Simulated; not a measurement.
# YMo: a trial structure relaxed, part 4 of 4

Where does YMo go from the start given, caesium chloride type (Pm-3m, No. 221)?

DFT PBE, scalar-relativistic, plane waves, PAW. Earlier steps stand in the parts before.

## 7. A first look at the start (the lower structure)

input.yaml

```yaml
crystal:
  lattice:
    - [3.3371644722, -4.0961112721, 0.0]
    - [3.3371644722, 4.0961112721, 0.0]
    - [0.0, 0.0, 3.4020685938]
  atoms:
    - { symbol: "Y", position: [0.2950799181, 0.7049200819, 0.0] }
    - { symbol: "Y", position: [0.7049200819, 0.2950799181, 0.0] }
    - { symbol: Mo, position: [0.1640645859, 0.1640645859, 0.5] }
    - { symbol: Mo, position: [0.8359354141, 0.8359354141, 0.5] }
basis:
  ecutwfc: 420
kpoints:
  mp_grid: { grid: [4, 4, 6] }
hamiltonian:
  xc: pbe
scf:
  occupations: { method: gaussian, width: 0.1 }
  lower_state_search: "off"
output:
  forces: true
  stress: true
  eigenvalues: true
```

The run is started by

```console
> dft run input.yaml --threads 1 --pin off --max-ram 2560MiB --backend cpu --events-out ev --progress --plain --runs-dir out
```

What it wrote, cut to the lines that bear on the results:

```text
[...]
SCF converged after 6 iterations
Free energy (F): -17608.127417 eV
[...]
E sigma→0 (E₀):  -17608.115751 eV
Entropy (-TS):   -0.023332 eV (-5.833 meV/atom)
Fermi energy:    13.414487 eV
[...]
--- Forces (eV/Å), atoms counted from 1 ---
  atom   1  Y      0.00000000     0.02329023     0.00000000
  atom   2  Y      0.00000000    -0.02329023     0.00000000
  atom   3  Mo     0.00899952     0.00000000     0.00000000
  atom   4  Mo    -0.00899952     0.00000000     0.00000000
[...]
--- Stress (GPa, compression-positive) ---
       -0.110021       0.000000       0.000000
        0.000000       0.271117       0.000000
        0.000000       0.000000       0.055704
  P = ⅓ Tr σ = 0.0723 GPa (0.723 kbar)
--- Band table (eV; the first three rows and the last of 28) ---
[...]
```

Wall time 3 s (1 thread of Intel Xeon Platinum 8488C (Sapphire Rapids), shared host); peak memory 0.41 GiB.

From the probe: pressure 0.1 GPa, largest force 0.02 eV/Å, gap on this mesh none (metal). By this gap the next run takes a mesh of 10×10×14.

## 8. Full relaxation (the lower structure)

input.yaml, as its differences from that of step 7:

```diff
@@ -13,3 +13,3 @@
 kpoints:
-  mp_grid: { grid: [4, 4, 6] }
+  mp_grid: { grid: [10, 10, 14] }
 hamiltonian:
@@ -18,3 +18,2 @@
   occupations: { method: gaussian, width: 0.1 }
-  lower_state_search: "off"
 output:
@@ -23 +22,6 @@
   eigenvalues: true
+relax:
+  adjacent_minimum: "off"
+  f_tol: 0.01
+  max_steps: 80
+  cell: { stress_tol: 0.05 }
```

The run is started by

```console
> dft run input.yaml --threads 1 --pin off --max-ram 2560MiB --backend cpu --events-out ev --progress --plain --runs-dir out
```

What it wrote:

```text
Warning: RAYON_NUM_THREADS=1 ignored (pool sized by the plan → 1); use --threads N
[... 9 set-up lines as earlier in the session ...]
Crystal: 4 atoms, lattice volume = 93.008 Å³
Basis set: ecut = 420 eV, 1837 PW (Γ), exchange–correlation on 72×72×48 points (8 copies of the dense FFT grid, shifted against one another)
Bands: 30, of which v1, the nominal top of the filled ones, is band 25 counted from 1 (24 counted from 0)
Symmetry: 8 space group operations
Space group: Cmmm (ITA 65), of the structure as read, at distance tolerance 4.5e-5 Å
k-points: 248 of 1400
[... 8 set-up lines as earlier in the session ...]
SCF iter   1: F=—  HF=-17608.177520 eV  |F-HF|=—  |Δ(HF+E_count)|=         —  Δρ=8.86e-3  dr2=1.39e-1  ethr=1.77e-3  ⟨swp⟩=4.2  Hψ=26901  notcnv=0
preconditioner: auto → Kerker (q_TF=auto, 2.460 Å⁻¹)  [metal: Δε(μ)=0.002 eV  Ē_g=3.132 eV  σ=0.100 eV  W_gap=0.01  n_scr=26 (ndim 8)  ℏωp=16.3 eV  f_vac=0.000  D(μ)=3.87/eV (n_scr^D=34)]
SCF iter   2: F=—  HF=-17608.159520 eV  |F-HF|=—  |Δ(HF+E_count)|=   1.80e-2  Δρ=4.58e-3  dr2=3.80e-2  ethr=2.78e-4  ⟨swp⟩=1.0  Hψ=9425  notcnv=0  defer=1
SCF iter   3: F=—  HF=-17608.152097 eV  |F-HF|=—  |Δ(HF+E_count)|=   7.42e-3  Δρ=8.87e-4  dr2=1.40e-3  ethr=7.61e-5  ⟨swp⟩=2.1  Hψ=9155  notcnv=0  defer=1
SCF iter   4: F=—  HF=-17608.151845 eV  |F-HF|=—  |Δ(HF+E_count)|=   2.52e-4  Δρ=1.84e-4  dr2=3.70e-5  ethr=2.80e-6  ⟨swp⟩=2.0  Hψ=9562  notcnv=0  defer=1
SCF iter   5: F=—  HF=-17608.151883 eV  |F-HF|=—  |Δ(HF+E_count)|=   3.86e-5  Δρ=3.86e-5  dr2=1.17e-6  ethr=7.40e-8  ⟨swp⟩=2.5  Hψ=11678  notcnv=0  defer=7
SCF iter   6: F=-17608.151884 eV  HF=-17608.151884 eV  |F-HF|=9.42e-10  |Δ(HF+E_count)|=   1.58e-7  Δρ=7.01e-6  dr2=3.94e-8  ethr=2.00e-10  ⟨swp⟩=6.6  Hψ=30468  notcnv=0
SCF 1 converged in 6 iterations: F = -17608.151884 eV  dr2 = 3.94e-8
relax step   1: F+E_penalty+E_count = -17608.15188365 eV  Δ(F+E_penalty+E_count) = +0.000e0 eV  max|allowed force component| = 1.739e-1 eV/Å  Δτ_max = 0.0000 Å  P = -0.033 GPa  Ω = 93.008 Å³  (6 SCF iters, dr2 threshold 1.00e-7 eV, accepted)
Crystal: 4 atoms, lattice volume = 92.482 Å³
Basis set: ecut = 420 eV, 1817 PW (Γ), exchange–correlation on 72×72×48 points (8 copies of the dense FFT grid, shifted against one another)
[... 2 set-up lines as earlier in the session ...]
iter 1 solved again at ethr=8.86e-6 eV; its pass at ethr=3.10e-3 eV (dr2=4.43e-3 eV) is discarded
SCF iter   1: F=—  HF=-17608.153824 eV  |F-HF|=—  |Δ(HF+E_count)|=         —  Δρ=1.29e-3  dr2=4.56e-3  ethr=8.86e-6  ⟨swp⟩=2.0  Hψ=35620  notcnv=0
preconditioner: auto → Kerker (q_TF=auto, 2.463 Å⁻¹)  [metal: Δε(μ)=0.001 eV  Ē_g=3.099 eV  σ=0.100 eV  W_gap=0.01  n_scr=26 (ndim 8)  ℏωp=16.4 eV  f_vac=0.000  D(μ)=4.01/eV (n_scr^D=34)]
SCF iter   2: F=—  HF=-17608.153318 eV  |F-HF|=—  |Δ(HF+E_count)|=   5.06e-4  Δρ=5.35e-4  dr2=7.98e-4  ethr=8.86e-6  ⟨swp⟩=1.9  Hψ=8079  notcnv=0
SCF iter   3: F=—  HF=-17608.153173 eV  |F-HF|=—  |Δ(HF+E_count)|=   1.45e-4  Δρ=1.63e-4  dr2=7.45e-5  ethr=1.60e-6  ⟨swp⟩=2.0  Hψ=8107  notcnv=0
SCF iter   4: F=—  HF=-17608.153191 eV  |F-HF|=—  |Δ(HF+E_count)|=   1.83e-5  Δρ=4.38e-5  dr2=2.33e-6  ethr=1.49e-7  ⟨swp⟩=2.0  Hψ=9471  notcnv=0
iter 5 did not close the SCF: its close was put off for the readings that it lacked (scf_convergence_deferred on its scf_iter line)
SCF iter   5: F=-17608.153191 eV  HF=-17608.153191 eV  |F-HF|=5.63e-9  |Δ(HF+E_count)|=   4.60e-7  Δρ=8.46e-6  dr2=4.47e-8  ethr=4.66e-9  ⟨swp⟩=2.0  Hψ=10848  notcnv=0
SCF iter   6: F=-17608.153191 eV  HF=-17608.153191 eV  |F-HF|=2.20e-9  |Δ(HF+E_count)|=   3.00e-9  Δρ=1.90e-6  dr2=4.15e-9  ethr=8.93e-11  ⟨swp⟩=1.7  Hψ=23068  notcnv=0
SCF 2 converged in 6 iterations: F = -17608.153191 eV  dr2 = 4.15e-9
relax step   2: F+E_penalty+E_count = -17608.15319058 eV  Δ(F+E_penalty+E_count) = -1.307e-3 eV  max|allowed force component| = 5.277e-2 eV/Å  Δτ_max = 0.0059 Å  P = +0.219 GPa  Ω = 92.482 Å³  energy of the carried Pulay correction = +5.381e-5 eV  (6 SCF iters, dr2 threshold 4.00e-7 eV, accepted)
Crystal: 4 atoms, lattice volume = 92.706 Å³
Basis set: ecut = 420 eV, 1821 PW (Γ), exchange–correlation on 72×72×48 points (8 copies of the dense FFT grid, shifted against one another)
iter 1 solved again at ethr=2.77e-6 eV; its pass at ethr=3.10e-3 eV (dr2=1.38e-3 eV) is discarded
SCF iter   1: F=—  HF=-17608.153736 eV  |F-HF|=—  |Δ(HF+E_count)|=         —  Δρ=6.23e-4  dr2=1.39e-3  ethr=2.77e-6  ⟨swp⟩=1.6  Hψ=29760  notcnv=0
preconditioner: auto → Kerker (q_TF=auto, 2.462 Å⁻¹)  [metal: Δε(μ)=0.003 eV  Ē_g=3.093 eV  σ=0.100 eV  W_gap=0.02  n_scr=26 (ndim 8)  ℏωp=16.4 eV  f_vac=0.000  D(μ)=4.02/eV (n_scr^D=34)]
SCF iter   2: F=—  HF=-17608.153575 eV  |F-HF|=—  |Δ(HF+E_count)|=   1.61e-4  Δρ=3.09e-4  dr2=3.63e-4  ethr=2.77e-6  ⟨swp⟩=1.0  Hψ=7451  notcnv=0
SCF iter   3: F=—  HF=-17608.153552 eV  |F-HF|=—  |Δ(HF+E_count)|=   2.27e-5  Δρ=4.92e-5  dr2=4.59e-6  ethr=7.26e-7  ⟨swp⟩=2.0  Hψ=9608  notcnv=0
iter 4 did not close the SCF: its close was put off for the readings that it lacked (scf_convergence_deferred on its scf_iter line)
SCF iter   4: F=-17608.153551 eV  HF=-17608.153551 eV  |F-HF|=1.73e-7  |Δ(HF+E_count)|=   9.53e-7  Δρ=1.30e-5  dr2=2.93e-7  ethr=9.18e-9  ⟨swp⟩=2.0  Hψ=9679  notcnv=0
iter 5 did not close the SCF: its close was put off for the readings that it lacked (scf_convergence_deferred on its scf_iter line)
SCF iter   5: F=-17608.153551 eV  HF=-17608.153551 eV  |F-HF|=3.51e-9  |Δ(HF+E_count)|=   5.00e-8  Δρ=2.98e-6  dr2=9.91e-9  ethr=5.86e-10  ⟨swp⟩=2.0  Hψ=9583  notcnv=0
SCF iter   6: F=-17608.153551 eV  HF=-17608.153551 eV  |F-HF|=5.46e-11  |Δ(HF+E_count)|=  2.80e-10  Δρ=6.77e-7  dr2=4.28e-10  ethr=1.98e-11  ⟨swp⟩=1.9  Hψ=21106  notcnv=0
SCF 3 converged in 6 iterations: F = -17608.153551 eV  dr2 = 4.28e-10
relax step   3: F+E_penalty+E_count = -17608.15355104 eV  Δ(F+E_penalty+E_count) = -3.605e-4 eV  max|allowed force component| = 2.144e-2 eV/Å  Δτ_max = 0.0054 Å  P = -0.062 GPa  Ω = 92.706 Å³  energy of the carried Pulay correction = +3.087e-5 eV  (6 SCF iters, dr2 threshold 4.00e-7 eV, accepted)
Crystal: 4 atoms, lattice volume = 92.665 Å³
iter 1 solved again at ethr=1.69e-8 eV; its pass at ethr=3.10e-3 eV (dr2=8.43e-6 eV) is discarded
SCF iter   1: F=—  HF=-17608.153550 eV  |F-HF|=—  |Δ(HF+E_count)|=         —  Δρ=7.71e-5  dr2=7.14e-6  ethr=1.69e-8  ⟨swp⟩=2.7  Hψ=35752  notcnv=0
preconditioner: auto → Kerker (q_TF=auto, 2.462 Å⁻¹)  [metal: Δε(μ)=0.001 eV  Ē_g=3.093 eV  σ=0.100 eV  W_gap=0.01  n_scr=26 (ndim 8)  ℏωp=16.4 eV  f_vac=0.000  D(μ)=4.01/eV (n_scr^D=34)]
SCF iter   2: F=—  HF=-17608.153586 eV  |F-HF|=—  |Δ(HF+E_count)|=   3.59e-5  Δρ=4.34e-5  dr2=1.55e-6  ethr=1.43e-8  ⟨swp⟩=1.8  Hψ=8841  notcnv=0
SCF iter   3: F=—  HF=-17608.153586 eV  |F-HF|=—  |Δ(HF+E_count)|=   8.73e-8  Δρ=8.34e-6  dr2=6.43e-8  ethr=3.10e-9  ⟨swp⟩=2.1  Hψ=9493  notcnv=0
iter 4 did not close the SCF: its close was put off for the readings that it lacked (scf_convergence_deferred on its scf_iter line)
SCF iter   4: F=-17608.153586 eV  HF=-17608.153586 eV  |F-HF|=3.55e-9  |Δ(HF+E_count)|=  7.53e-10  Δρ=2.10e-6  dr2=7.17e-9  ethr=1.29e-10  ⟨swp⟩=2.1  Hψ=9795  notcnv=0
iter 5 did not close the SCF: its close was put off for the readings that it lacked (scf_convergence_deferred on its scf_iter line)
SCF iter   5: F=-17608.153586 eV  HF=-17608.153586 eV  |F-HF|=4.00e-10  |Δ(HF+E_count)|=  5.60e-10  Δρ=5.50e-7  dr2=5.59e-10  ethr=1.43e-11  ⟨swp⟩=2.2  Hψ=11655  notcnv=0
SCF iter   6: F=-17608.153586 eV  HF=-17608.153586 eV  |F-HF|=1.09e-11  |Δ(HF+E_count)|=  1.09e-10  Δρ=1.02e-7  dr2=1.55e-11  ethr=1.12e-12  ⟨swp⟩=1.4  Hψ=19379  notcnv=0
SCF 4 converged in 6 iterations: F = -17608.153586 eV  dr2 = 1.55e-11
relax step   4: F+E_penalty+E_count = -17608.15358553 eV  Δ(F+E_penalty+E_count) = -3.449e-5 eV  max|allowed force component| = 5.421e-4 eV/Å  Δτ_max = 0.0007 Å  P = +0.000 GPa  Ω = 92.665 Å³  energy of the carried Pulay correction = +3.507e-5 eV  (6 SCF iters, dr2 threshold 2.87e-8 eV, accepted)
[... 1 set-up line as earlier in the session ...]
iter 1 solved again at ethr=2.08e-7 eV; its pass at ethr=3.10e-3 eV (dr2=1.04e-4 eV) is discarded
SCF iter   1: F=—  HF=-17608.153512 eV  |F-HF|=—  |Δ(HF+E_count)|=         —  Δρ=6.65e-6  dr2=5.95e-9  ethr=2.08e-7  ⟨swp⟩=3.0  Hψ=44670  notcnv=0
eigensolver tolerance schedule: the retry pair's looser diagonalisation over-reported the residual by 17477.34 of it (diagonalisation noise at an unbounded share of the residual, at the tolerance the schedule requests for it); recorded, not acted on — ethr = c·dr2/N_el stays at c = 1.0e-1
SCF iter   2: F=—  HF=-17608.153549 eV  |F-HF|=—  |Δ(HF+E_count)|=   3.70e-5  Δρ=3.27e-6  dr2=1.68e-9  ethr=1.19e-11  ⟨swp⟩=3.0  Hψ=16505  notcnv=0
SCF iter   3: F=—  HF=-17608.153549 eV  |F-HF|=—  |Δ(HF+E_count)|=  8.08e-10  Δρ=1.15e-6  dr2=1.63e-10  ethr=3.35e-12  ⟨swp⟩=2.2  Hψ=13397  notcnv=0
iter 4 did not close the SCF: its close was put off for the readings that it lacked (scf_convergence_deferred on its scf_iter line)
SCF iter   4: F=-17608.153549 eV  HF=-17608.153549 eV  |F-HF|=3.64e-12  |Δ(HF+E_count)|=  1.75e-10  Δρ=1.21e-7  dr2=4.73e-12  ethr=1.00e-12  ⟨swp⟩=1.5  Hψ=10498  notcnv=0
iter 5 did not close the SCF: its close was put off for the readings that it lacked (scf_convergence_deferred on its scf_iter line)
SCF iter   5: F=-17608.153549 eV  HF=-17608.153549 eV  |F-HF|=3.64e-12  |Δ(HF+E_count)|=  3.64e-12  Δρ=3.35e-8  dr2=4.66e-13  ethr=1.00e-12  ⟨swp⟩=1.0  Hψ=7440  notcnv=0
iter 6 did not close the SCF: its close was put off for the readings that it lacked (scf_convergence_deferred on its scf_iter line)
SCF iter   6: F=-17608.153549 eV  HF=-17608.153549 eV  |F-HF|=3.64e-12  |Δ(HF+E_count)|=    0.00e0  Δρ=7.69e-9  dr2=3.38e-14  ethr=1.00e-12  ⟨swp⟩=1.0  Hψ=7440  notcnv=0
iter 7 did not close the SCF: its close was put off for the readings that it lacked (scf_convergence_deferred on its scf_iter line)
SCF iter   7: F=-17608.153549 eV  HF=-17608.153549 eV  |F-HF|=0.00e0  |Δ(HF+E_count)|=  3.64e-12  Δρ=1.57e-9  dr2=1.75e-15  ethr=1.00e-12  ⟨swp⟩=1.0  Hψ=7440  notcnv=0
SCF iter   8: F=-17608.153549 eV  HF=-17608.153549 eV  |F-HF|=0.00e0  |Δ(HF+E_count)|=    0.00e0  Δρ=2.15e-10  dr2=4.60e-17  ethr=1.00e-12  ⟨swp⟩=1.0  Hψ=15872  notcnv=0
SCF 5 converged in 8 iterations: F = -17608.153549 eV  dr2 = 4.60e-17
relax step   5: F+E_penalty+E_count = -17608.15354863 eV  Δ(F+E_penalty+E_count) = +3.691e-5 eV  max|allowed force component| = 5.331e-4 eV/Å  Δτ_max = 0.0000 Å  P = +0.000 GPa  Ω = 92.665 Å³  stress off target by 5.45e-3 GPa  SCF on the basis re-selected at this cell (its energy is not comparable with the rows above)  (8 SCF iters)
basis re-selected at this cell: Δ(F+E_penalty+E_count) = +3.691e-5 eV, ΔP = +0.000 GPa vs the last step (what re-selecting the basis moved, of the pressure what is left beyond the Pulay correction that the steps carried, after the strain that the cell walked since its last selection, with what the two solves' SCF thresholds leave and, on support functions, any second-order correction that the steps lacked; it is no measure of the basis error at this ecutwfc). This SCF's stress stands 5.45e-3 GPa from its target on what of the cell is left free (relax.cell.stress_tol is 5.00e-2 GPa) and its largest allowed force component is 5.33e-4 eV/Å (relax.f_tol is 1.00e-2 eV/Å): within both
SCF converged after 8 iterations
Free energy (F): -17608.153549 eV
Harris-Foulkes:  -17608.153549 eV  (|F-HF|=0.00e0)
Internal energy: -17608.133476 eV  (E = F + TS)
E sigma→0 (E₀):  -17608.143512 eV
Entropy (-TS):   -0.020072 eV (-5.018 meV/atom)
Fermi energy:    13.426849 eV
--- Per-component energies (eV) ---
  E_band       = -449.651916
  E_kinetic    = 1495.120521
  E_local      = -3450.536919  (includes V_loc(G=0)·N_el)
  E_nonlocal   = 391.431351
  E_hartree    = 1183.215398
  E_xc         = -712.663752
  E_vxc        = -854.793065  (∫ρ·V_xc dr)
  E_paw        = -12055.264755  (= ΣΔE_a)
  E_vpaw       = -397.304692  (= ΣTr[D̂ρ^β])
  E_aug_tail   = 0.000093  (compensation charges beyond the density's cutoff)
  E_ewald      = -4459.435413
  E_smearing   = -0.020072  (= −TS)
  E_closure    = 0.000000  (closes the sum)
  Σ components = -17608.153549   (vs F -17608.153549, Δ=0.00e0)
--- Forces (eV/Å), atoms counted from 1 ---
  atom   1  Y      0.00000000    -0.00006911     0.00000000
  atom   2  Y      0.00000000     0.00006911     0.00000000
  atom   3  Mo    -0.00053315     0.00000000     0.00000000
  atom   4  Mo     0.00053315     0.00000000     0.00000000
  max |Σ_I F_I| component: 0.00e0 eV/Å
--- Stress (GPa, compression-positive) ---
        0.002014       0.000000       0.000000
        0.000000      -0.005452       0.000000
        0.000000       0.000000       0.004058
  P = ⅓ Tr σ = 0.0002 GPa (0.002 kbar)
--- Band table (eV; the first three rows and the last of 248) ---
  k-point 0: bands = ["-47.1997", "-46.6977", "-28.6449", "-28.5790", "-22.4791", "-21.2222", "-21.0447", "-20.8652", "-20.6921", "-20.0284", "-8.8540", "-8.8012", "-8.5227", "-8.4883", "-8.4391", "-8.4207", "8.1880", "10.2474", "10.6025", "11.0166", "11.1320", "11.8412", "13.1512", "13.7469", "13.7686", "14.3473", "14.3634", "14.9222", "15.7241", "15.7381"]
  k-point 1: bands = ["-47.1993", "-46.6974", "-28.6429", "-28.5770", "-22.4785", "-21.2215", "-21.0504", "-20.8645", "-20.6972", "-20.0279", "-8.8515", "-8.7985", "-8.5213", "-8.5157", "-8.4455", "-8.4370", "8.2853", "10.2980", "10.6719", "10.9983", "11.2025", "11.7996", "13.0700", "13.5742", "13.7925", "14.3847", "14.3935", "15.0373", "15.5467", "15.7177"]
  k-point 2: bands = ["-47.1983", "-46.6965", "-28.6372", "-28.5712", "-22.4766", "-21.2197", "-21.0662", "-20.8629", "-20.7112", "-20.0267", "-8.8443", "-8.7908", "-8.5914", "-8.5173", "-8.5143", "-8.4310", "8.5687", "10.4345", "10.8453", "10.9480", "11.4021", "11.7074", "12.8618", "13.2819", "13.6884", "14.4555", "14.4780", "15.2125", "15.3754", "15.6338"]
  k-point 247: bands = ["-47.1922", "-46.6916", "-28.5765", "-28.5631", "-22.4665", "-21.2197", "-21.1638", "-20.8446", "-20.7948", "-20.0199", "-8.9473", "-8.9339", "-8.8249", "-8.7593", "-8.4599", "-8.3602", "10.0650", "10.4744", "10.7640", "10.8856", "11.0139", "12.2609", "12.4783", "13.5156", "14.3841", "14.4234", "14.4876", "15.0478", "15.4819", "16.0290"]
--- Relaxed structure (4 steps of the walk, 4 accepted, 1 SCFs on fresh bases) ---
  F+E_penalty+E_count = -17608.15354863 eV   max|allowed force component| = 5.331e-4 eV/Å   (the final SCF, on the basis selected at the relaxed cell)
  cell:  # Å, volume = 92.6649 Å³
    - [3.336129259298008, -4.078375086634348, 0.0]
    - [3.336129259298008, 4.078375086634348, 0.0]
    - [0.0, 0.0, 3.4052995586308485]
  atoms:
    - { symbol: Y, position: [0.2950541571445974, 0.7049458428554026, 0.0] }
    - { symbol: Y, position: [0.7049458428554026, 0.2950541571445974, 0.0] }
    - { symbol: Mo, position: [0.1651669728072794, 0.1651669728072794, 0.5] }
    - { symbol: Mo, position: [0.8348330271927206, 0.8348330271927206, 0.5] }
```

It took 2.3 min on 1 thread of Intel Xeon Platinum 8488C (Sapphire Rapids), shared host; peak memory 0.79 GiB.

Step by step:

| step | E - E(step 1) (eV/cell) | largest force component (eV/Å) | pressure (GPa) | volume (Å³) |
| --- | --- | --- | --- | --- |
| 1 | 0.0000 | 0.1739 | -0.03 | 93.01 |
| 2 | -0.0013 | 0.0528 | 0.22 | 92.48 |
| 3 | -0.0017 | 0.0214 | -0.06 | 92.71 |
| 4 | -0.0017 | 0.0005 | 0.00 | 92.66 |
| 5 | -0.0017 | 0.0005 | 0.00 | 92.66 |

Step 1 is the start. Step 5 repeats the geometry before it on a plane-wave basis chosen anew for that cell, so its energy need not be comparable with the rows above.

Lengths and angles in the start's conventional setting:

|  | before | after | change |
| --- | --- | --- | --- |
| a (Å) | 6.674 | 6.672 | 0.0 % |
| b (Å) | 8.192 | 8.157 | -0.4 % |
| c (Å) | 3.402 | 3.405 | +0.1 % |
| volume (Å³/atom) | 23.25 | 23.17 | -0.4 % |
| shortest distance (Å) | 2.190 | 2.204 | +0.6 % |
| space group (0.01 Å) | Cmmm | Cmmm | same |

The run keeps the 8 symmetry operations of the start, so it could not have lowered the symmetry.

## 9. Ranking

The summary covers parts 1 to 4.

Formation energies count from the elements, computed with the same settings in runs not shown here.

```
candidate                                   start  space group at the end  atoms  volume (Å³/atom)  energy above the lowest (meV/atom)  gap on the mesh (eV)  formation energy (eV/atom)
       A'                      from a rattle test                    Cmmm      4             23.17                                 0.0                  0.00                      +0.311
        A  caesium chloride type (Pm-3m, No. 221)                   Pm-3m      2             21.56                               365.9                  0.00                      +0.676
```

The lowest is A', in Cmmm; A follows 366 meV/atom higher. Other structures, not tried here, may lie lower. The lowest formation energy here, +0.31 eV/atom, is positive, so the elements lie lower than the structures tried; another structure of the compound can lie lower.
